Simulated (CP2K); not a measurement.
**GFN2-xTB run of CH2AlBF2 (SMILES F[C]1(F)[BH][AlH]1)**

Aim: the energy difference between two shapes of CH2AlBF2 at GFN2-xTB, from 2 runs. 

The results are computed with CP2K 2026.2.

3 further runs of the same task are left out: 1 that didn't finish, 2 set aside as unsound or not needed.

### Step 1. The molecule

The species is CH2AlBF2 (7 atoms), meant as a singlet with charge 0. SMILES: `F[C]1(F)[BH][AlH]1`. The shape comes from a force field and isn't a relaxed structure.

Bond lengths: F1–C2 1.442 Å, C2–F3 1.401 Å, C2–B4 1.586 Å, C2–Al5 1.879 Å, B4–Al5 2.132 Å, B4–H6 1.226 Å, Al5–H7 1.591 Å. Some angles: F1–C2–F3 114.8°, F1–C2–B4 112.8°, F1–C2–Al5 116.8°, F3–C2–B4 115.2°, F3–C2–Al5 115.9°, B4–C2–Al5 75.4°, C2–B4–Al5 58.5°, C2–Al5–B4 46.1°, C2–B4–H6 149.2°, Al5–B4–H6 151.4°.

### Step 2. Energy and gradient at GFN2-xTB

calc.inp

```
&FORCE_EVAL
  METHOD Quickstep
  &DFT
    &QS
      METHOD XTB
      EPS_DEFAULT 1.0E-10
      &XTB
        GFN_TYPE TBLITE
        &TBLITE
          METHOD GFN2
        &END TBLITE
        CHECK_ATOMIC_CHARGES F
      &END XTB
    &END QS
    &POISSON
      PERIODIC NONE
      POISSON_SOLVER ANALYTIC
    &END POISSON
    &SCF
      SCF_GUESS ATOMIC
      EPS_SCF 1.0E-06
      MAX_SCF 150
      ADDED_MOS 4
      &DIAGONALIZATION
        ALGORITHM STANDARD
      &END DIAGONALIZATION
      &MIXING
        METHOD DIRECT_P_MIXING
        ALPHA 0.4
      &END MIXING
      &SMEAR ON
        METHOD FERMI_DIRAC
        ELECTRONIC_TEMPERATURE [K] 300
      &END SMEAR
    &END SCF
    &PRINT
      &MOMENTS
        PERIODIC F
        REFERENCE COM
        MAX_MOMENT 1
      &END MOMENTS
      &MO ON
        ENERGIES T
        OCCUPATION_NUMBERS T
        NDIGITS 6
        &EACH
          QS_SCF 0
        &END EACH
        ADD_LAST NUMERIC
      &END MO
      &HIRSHFELD OFF
      &END HIRSHFELD
    &END PRINT
  &END DFT
  &SUBSYS
    &CELL
      ABC 14.4 14.9 16.1
      PERIODIC NONE
    &END CELL
    &COORD
      F      1.177700    -1.189700     1.002000
      C      0.060200    -0.714800     0.223700
      F     -0.876800    -1.697500    -0.120500
      B     -0.552200     0.636100     0.786700
      Al     0.433700     0.562800    -1.102700
      H     -1.246700     1.211400     1.616600
      H      1.065300     1.123600    -2.451500
    &END COORD
    &TOPOLOGY
      &CENTER_COORDINATES
      &END CENTER_COORDINATES
    &END TOPOLOGY
  &END SUBSYS
  &PRINT
    &FORCES ON
    &END FORCES
  &END PRINT
&END FORCE_EVAL
&GLOBAL
  PROJECT calc
  RUN_TYPE ENERGY_FORCE
  PRINT_LEVEL MEDIUM
&END GLOBAL
```

Run with:

```console
$ OMP_NUM_THREADS=1 cp2k.psmp -i calc.inp > calc.out 2>&1
```

Log:

```text
CP2K| version string:                                       CP2K version 2026.2
[...]
 GLOBAL| Method name                                                        CP2K
[...]
 GLOBAL| Run type                                                   ENERGY_FORCE
[...]
                             - Atoms:                                          7
[...]
                             - Spherical basis functions:                     27
[...]
 Number of electrons:                                                         26
[...]
  *** SCF run converged in    20 steps ***
[...]
  Fermi energy:                                                -0.33734783123101
[...]
 TB_DIPOLE| Moment [Debye]         -0.52673284       3.93438428      -1.16259467
 TB_DIPOLE| Derivative [a.u.]       0.00000000       0.00000000       0.00000000
[...]
 ENERGY| Total FORCE_EVAL ( QS ) energy [hartree]            -14.751695205711897
 FORCES| Atomic forces [hartree/bohr]
 FORCES|   Atom     x               y               z               |f|
 FORCES|      1 -2.13861949E-02 -7.23123256E-03  1.90827890E-03   2.26561599E-02
 FORCES|      2  2.68267730E-02 -6.15920040E-02 -3.93958283E-03   6.72961442E-02
 FORCES|      3 -1.27253184E-03 -1.19355313E-02  2.19579547E-02   2.50245483E-02
 FORCES|      4 -1.54673343E-02  6.03133323E-02  3.47871646E-04   6.22660220E-02
 FORCES|      5  3.66627877E-03  5.24416773E-02 -1.61523865E-02   5.49951880E-02
 FORCES|      6  9.98612350E-03 -2.44424668E-02 -8.32959374E-03   2.76864403E-02
 FORCES|      7 -2.35311431E-03 -7.55377488E-03  4.20745784E-03   8.96099120E-03
 FORCES| Sum     8.50014503E-17  5.63785130E-17  0.00000000E+00
 FORCES| Total atomic force                                       1.01998938E-16
[...]
```

It took 0.22 s on 1 thread of Arm Neoverse V2, shared host.

### Step 3. The distorted shape at the same level

mol.inp

```
&GLOBAL
 PROJECT mol
 RUN_TYPE ENERGY_FORCE
 PRINT_LEVEL MEDIUM
&END GLOBAL
&FORCE_EVAL
 METHOD Quickstep
 &DFT
  CHARGE 0
  MULTIPLICITY 1
  &QS
   METHOD XTB
   EPS_DEFAULT 1.0E-10
   &XTB
    GFN_TYPE TBLITE
    &TBLITE
     METHOD GFN2
    &END TBLITE
    CHECK_ATOMIC_CHARGES F
   &END XTB
  &END QS
  &POISSON
   PERIODIC NONE
   POISSON_SOLVER ANALYTIC
  &END POISSON
  &SCF
   SCF_GUESS ATOMIC
   EPS_SCF 1.0E-06
   MAX_SCF 150
   ADDED_MOS 4
   &DIAGONALIZATION
    ALGORITHM STANDARD
   &END DIAGONALIZATION
   &MIXING
    METHOD DIRECT_P_MIXING
    ALPHA 0.4
   &END MIXING
   &SMEAR ON
    METHOD FERMI_DIRAC
    ELECTRONIC_TEMPERATURE [K] 300
   &END SMEAR
  &END SCF
  &PRINT
   &MOMENTS
    PERIODIC F
    REFERENCE COM
    MAX_MOMENT 1
   &END MOMENTS
   &MO ON
    ENERGIES T
    OCCUPATION_NUMBERS T
    NDIGITS 6
    &EACH
     QS_SCF 0
    &END EACH
    ADD_LAST NUMERIC
   &END MO
   &HIRSHFELD OFF
   &END HIRSHFELD
  &END PRINT
 &END DFT
 &SUBSYS
  &CELL
   ABC [angstrom] 14.5 15 16.1
   PERIODIC NONE
  &END CELL
  &COORD
   F      1.180789    -1.240991     0.992474
   C      0.038419    -0.701099     0.194423
   F     -0.783827    -1.764111    -0.136410
   B     -0.613427     0.690468     0.777840
   Al     0.466391     0.563425    -1.096316
   H     -1.340399     1.167364     1.576970
   H      1.062074     1.223303    -2.491532
  &END COORD
  &TOPOLOGY
   &CENTER_COORDINATES
   &END CENTER_COORDINATES
  &END TOPOLOGY
 &END SUBSYS
 &PRINT
  &FORCES ON
  &END FORCES
 &END PRINT
&END FORCE_EVAL
```

Run with:

```console
$ OMP_NUM_THREADS=1 cp2k.psmp mol.inp > mol.out
```

Log:

```text
CP2K| version string:                                       CP2K version 2026.2
[...]
 GLOBAL| Method name                                                        CP2K
[...]
 GLOBAL| Run type                                                   ENERGY_FORCE
[...]
                             - Atoms:                                          7
[...]
                             - Spherical basis functions:                     27
[...]
 Number of electrons:                                                         26
[...]
  *** SCF run converged in    23 steps ***
[...]
  Fermi energy:                                                -0.34232739021342
[...]
 TB_DIPOLE| Moment [Debye]         -0.77398177       4.01256791      -1.12972918
 TB_DIPOLE| Derivative [a.u.]       0.00000000       0.00000000       0.00000000
[...]
 ENERGY| Total FORCE_EVAL ( QS ) energy [hartree]            -14.752497203699928
 FORCES| Atomic forces [hartree/bohr]
 FORCES|   Atom     x               y               z               |f|
 FORCES|      1 -2.93048816E-02  9.08561900E-03 -8.05038004E-03   3.17196024E-02
 FORCES|      2  2.70379356E-02 -7.23496292E-02  1.47790588E-02   7.86380276E-02
 FORCES|      3 -7.17224527E-03 -6.41733415E-03  2.09884397E-02   2.30897787E-02
 FORCES|      4  5.01301755E-03  3.26701197E-02 -1.23473182E-02   3.52834711E-02
 FORCES|      5  8.70416433E-03  6.52954249E-02 -2.63070216E-02   7.09317586E-02
 FORCES|      6  1.12020886E-04 -1.65821478E-02 -4.53908249E-04   1.65887373E-02
 FORCES|      7 -4.39001152E-03 -1.17020525E-02  1.13911296E-02   1.69105904E-02
 FORCES| Sum    -4.85722573E-17  1.80411242E-16 -3.46944695E-17
 FORCES| Total atomic force                                       1.90029436E-16
[...]
```

Wall time 0.22 s (1 thread of Arm Neoverse V2, shared host).

### Step 4. Results

Level: GFN2-xTB.

| quantity | value |
| --- | --- |
| first shape: total energy | -14.75170 Eh |
| first shape: dipole moment (from atomic charges alone) | 4.14 D |
| first shape: HOMO energy | -9.43 eV |
| first shape: LUMO energy | -8.93 eV |
| first shape: HOMO–LUMO gap | 0.50 eV |
| first shape: largest force on an atom | 3.461 eV/Å |
| distorted shape: total energy | -14.75250 Eh |
| distorted shape: dipole moment (from atomic charges alone) | 4.24 D |
| distorted shape: HOMO energy | -9.62 eV |
| distorted shape: LUMO energy | -9.01 eV |
| distorted shape: HOMO–LUMO gap | 0.61 eV |
| distorted shape: largest force on an atom | 4.044 eV/Å |
| energy change with the atoms displaced | -0.022 eV |

What this shows: With the atoms displaced the energy falls by 0.02 eV (0.5 kcal/mol). The first shape isn't relaxed at this level, so the change isn't measured from a minimum. The largest force (first shape) is 3.46 eV/Å: the shape isn't a stationary point for this species at this level. The dipole (first shape) comes from point charges on the atoms alone, without atomic dipoles, so it is partial. The dipole (distorted shape) comes from point charges on the atoms alone, without atomic dipoles, so it is partial.
